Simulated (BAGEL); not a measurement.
# CH5AlFN (SMILES C[NH][AlH][F]): B3LYP/def2-SVP (density fitting with qzvpp-jkfit)

Aim: the energy change on altering one bond length of CH5AlFN at B3LYP/def2-SVP (density fitting with qzvpp-jkfit), from 2 runs. 

The calculation is run with BAGEL 1.2.2.

1 further run of the same task is left out (set aside as unsound or not needed).

### Step 1. The system as given

CH5AlFN: 9 atoms, total charge 0, spin state singlet. As SMILES, `C[NH][AlH][F]`. The shape is that of a PBE0-D4/def2-TZVP optimisation. This is one conformer, not always the lowest.

Bond lengths: C1–N2 1.448 Å, N2–Al3 1.758 Å, Al3–F4 1.652 Å, C1–H5 1.096 Å, C1–H6 1.093 Å, C1–H7 1.096 Å, N2–H8 1.009 Å, Al3–H9 1.571 Å. Some angles: C1–N2–Al3 127.2°, N2–Al3–F4 117.9°, C1–N2–H8 112.3°, Al3–N2–H8 120.5°, N2–C1–H5 112.3°, N2–C1–H6 110.0°, N2–C1–H7 112.3°, N2–Al3–H9 122.1°, F4–Al3–H9 120.1°, H5–C1–H6 107.1°.

### Step 2. The energy at B3LYP/def2-SVP (density fitting with qzvpp-jkfit)

input.json reads:

```json
{ "bagel" : [

{
  "title" : "molecule",
  "basis" : "svp",
  "df_basis" : "qzvpp-jkfit",
  "angstrom" : "true",
  "geometry" : [
    { "atom" : "C", "xyz" : [   -0.498500,    0.834500,   -0.836100 ] },
    { "atom" : "N", "xyz" : [   -0.009500,   -0.442400,   -0.359300 ] },
    { "atom" : "Al", "xyz" : [    0.650300,   -0.801700,    1.230200 ] },
    { "atom" : "F", "xyz" : [    1.143100,   -2.349500,    1.529300 ] },
    { "atom" : "H", "xyz" : [   -1.557500,    0.796500,   -1.116400 ] },
    { "atom" : "H", "xyz" : [   -0.401400,    1.589000,   -0.050800 ] },
    { "atom" : "H", "xyz" : [    0.064700,    1.198400,   -1.703100 ] },
    { "atom" : "H", "xyz" : [   -0.081000,   -1.165900,   -1.058800 ] },
    { "atom" : "H", "xyz" : [    0.778300,    0.294800,    2.347800 ] }
  ]
},
{
  "title" : "ks",
  "xc_func" : "b3lyp"
},
{
  "title" : "print",
  "file" : "orbitals.molden",
  "orbitals" : "true"
}

]}
```

Started as:

```sh
$ BAGEL_NUM_THREADS=1 BAGEL input.json > input.out
```

The log of the run:

```text
* using 1 threads per process

  ===============================================================
  ===============================================================

  *** Geometry ***

  { "atom" : "C", "xyz" : [     -0.942028,      1.576976,     -1.580000 ] },
  { "atom" : "N", "xyz" : [     -0.017952,     -0.836015,     -0.678979 ] },
  { "atom" : "Al", "xyz" : [      1.228889,     -1.514993,      2.324741 ] },
  { "atom" : "F", "xyz" : [      2.160146,     -4.439912,      2.889958 ] },
  { "atom" : "H", "xyz" : [     -2.943248,      1.505167,     -2.109690 ] },
  { "atom" : "H", "xyz" : [     -0.758536,      3.002775,     -0.095998 ] },
  { "atom" : "H", "xyz" : [      0.122265,      2.264648,     -3.218393 ] },
  { "atom" : "H", "xyz" : [     -0.153068,     -2.203232,     -2.000842 ] },
  { "atom" : "H", "xyz" : [      1.470774,      0.557091,      4.436699 ] },

  Number of auxiliary basis functions:      447

  Since a DF basis is specified, we compute 2- and 3-index integrals:
    o Being stored without compression. Storage requirement is 0.026 GB

  Number of basis functions:       85
  Number of electrons      :       40

    * METHOD: MOLECULE                             0.19

  *** Kohn-Sham DFT ***

    * Removing 15937 points whose weight is below 1.00e-10
    * Grid points: 118217

  === Nuclear Repulsion ===
   155.7231242764

       - DIIS with orbital gradients will be used.

  === KS iteration (b3lyp / svp) ===
      0       -408.36633329          0.11779827           0.40
      1       -369.32716900          0.17170609           0.38
      2       -368.99968510          0.17401834           0.38
      3       -403.61206313          0.16701966           0.38
      4       -429.49196520          0.10038117           0.38
      5       -437.30849270          0.03844561           0.38
      6       -437.59380378          0.03150267           0.38
      7       -438.02583521          0.00319178           0.38
      8       -438.02970850          0.00159473           0.38
      9       -438.03076779          0.00013525           0.37
     10       -438.03077544          0.00002662           0.37
     11       -438.03077575          0.00001126           0.37
     12       -438.03077579          0.00000506           0.37
     13       -438.03077580          0.00000165           0.37
     14       -438.03077580          0.00000045           0.38
     15       -438.03077580          0.00000012           0.37
     16       -438.03077580          0.00000002           0.37
     17       -438.03077580          0.00000000           0.38
    * SCF iteration converged.

    * Permanent dipole moment:
           (    0.338994,    -0.490238,     0.603827) a.u.

    * METHOD: KS                                   7.35

    * METHOD: PRINT                                0.01

  ===============================================================
```

Wall time 7.8 s (1 thread of Arm Neoverse V2, shared host); peak memory 0.46 GiB.

### Step 3. The distorted shape

input.json reads:

```json
{ "bagel": [

{
  "title": "molecule",
  "basis": "svp",
  "df_basis": "qzvpp-jkfit",
  "angstrom": true,
  "geometry": [
    { "atom": "C", "xyz": [   -0.572416,    1.066656,   -0.880962 ] },
    { "atom": "N", "xyz": [   -0.083416,   -0.210244,   -0.404162 ] },
    { "atom": "Al", "xyz": [    0.576384,   -0.569544,    1.185338 ] },
    { "atom": "F", "xyz": [    1.143100,   -2.349500,    1.529300 ] },
    { "atom": "H", "xyz": [   -1.631416,    1.028656,   -1.161262 ] },
    { "atom": "H", "xyz": [   -0.475316,    1.821156,   -0.095662 ] },
    { "atom": "H", "xyz": [   -0.009216,    1.430556,   -1.747962 ] },
    { "atom": "H", "xyz": [   -0.154916,   -0.933744,   -1.103662 ] },
    { "atom": "H", "xyz": [    0.704384,    0.526956,    2.302938 ] }
  ]
},
{ "title": "ks", "xc_func": "b3lyp", "charge": 0 },
{ "title": "print", "file": "orbitals.molden", "orbitals": true }

]}
```

Started as:

```sh
$ BAGEL_NUM_THREADS=1 BAGEL input.json > input.out
```

The log of the run:

```text
* using 1 threads per process

  ===============================================================
  ===============================================================

  *** Geometry ***

  { "atom" : "C", "xyz" : [     -1.081709,      2.015688,     -1.664777 ] },
  { "atom" : "N", "xyz" : [     -0.157633,     -0.397304,     -0.763755 ] },
  { "atom" : "Al", "xyz" : [      1.089208,     -1.076282,      2.239964 ] },
  { "atom" : "F", "xyz" : [      2.160146,     -4.439912,      2.889958 ] },
  { "atom" : "H", "xyz" : [     -3.082929,      1.943878,     -2.194467 ] },
  { "atom" : "H", "xyz" : [     -0.898217,      3.441486,     -0.180775 ] },
  { "atom" : "H", "xyz" : [     -0.017416,      2.703359,     -3.303169 ] },
  { "atom" : "H", "xyz" : [     -0.292749,     -1.764520,     -2.085619 ] },
  { "atom" : "H", "xyz" : [      1.331093,      0.995803,      4.351922 ] },

  Number of auxiliary basis functions:      447

  Since a DF basis is specified, we compute 2- and 3-index integrals:
    o Being stored without compression. Storage requirement is 0.026 GB

  Number of basis functions:       85
  Number of electrons      :       40

    * METHOD: MOLECULE                             0.18

  *** Kohn-Sham DFT ***

    * Removing 15696 points whose weight is below 1.00e-10
    * Grid points: 118458

  === Nuclear Repulsion ===
   149.3915268059

       - DIIS with orbital gradients will be used.

  === KS iteration (b3lyp / svp) ===
      0       -409.07594337          0.11432180           0.39
      1       -370.44124916          0.16897632           0.37
      2       -367.35113097          0.16206390           0.37
      3       -392.65546512          0.19039706           0.37
      4       -423.80366695          0.10097172           0.38
      5       -436.81506887          0.04663909           0.37
      6       -436.74185827          0.05195279           0.37
      7       -437.95160513          0.01028542           0.37
      8       -438.00634638          0.00306338           0.37
      9       -438.00977091          0.00171741           0.37
     10       -438.01103635          0.00020650           0.37
     11       -438.01105432          0.00007429           0.37
     12       -438.01105670          0.00001284           0.37
     13       -438.01105677          0.00000367           0.37
     14       -438.01105678          0.00000099           0.37
     15       -438.01105678          0.00000074           0.36
     16       -438.01105678          0.00000018           0.36
     17       -438.01105678          0.00000004           0.36
     18       -438.01105678          0.00000001           0.37
     19       -438.01105678          0.00000000           0.37
    * SCF iteration converged.

    * Permanent dipole moment:
           (    0.471044,    -0.871222,     0.707401) a.u.

    * METHOD: KS                                   7.97

    * METHOD: PRINT                                0.01

  ===============================================================
```

Wall time 8.4 s (1 thread of Arm Neoverse V2, shared host); peak memory 0.46 GiB.

### Step 4. Summary of results

At B3LYP/def2-SVP (density fitting with qzvpp-jkfit):

| quantity | value |
| --- | --- |
| first shape: total energy | -438.03078 Eh |
| first shape: dipole moment | 2.16 D |
| first shape: HOMO energy | -6.66 eV |
| first shape: LUMO energy | -0.16 eV |
| first shape: HOMO–LUMO gap | 6.51 eV |
| distorted shape: total energy | -438.01106 Eh |
| distorted shape: dipole moment | 3.09 D |
| distorted shape: HOMO energy | -6.91 eV |
| distorted shape: LUMO energy | -0.52 eV |
| distorted shape: HOMO–LUMO gap | 6.38 eV |
| energy change with the Al3–F4 bond stretched from 1.652 to 1.899 Å | 0.537 eV |

What this shows: With the Al3–F4 bond stretched from 1.652 to 1.899 Å the energy rises by 0.54 eV (12.4 kcal/mol). The first shape isn't relaxed at this level, so the change isn't measured from a minimum.
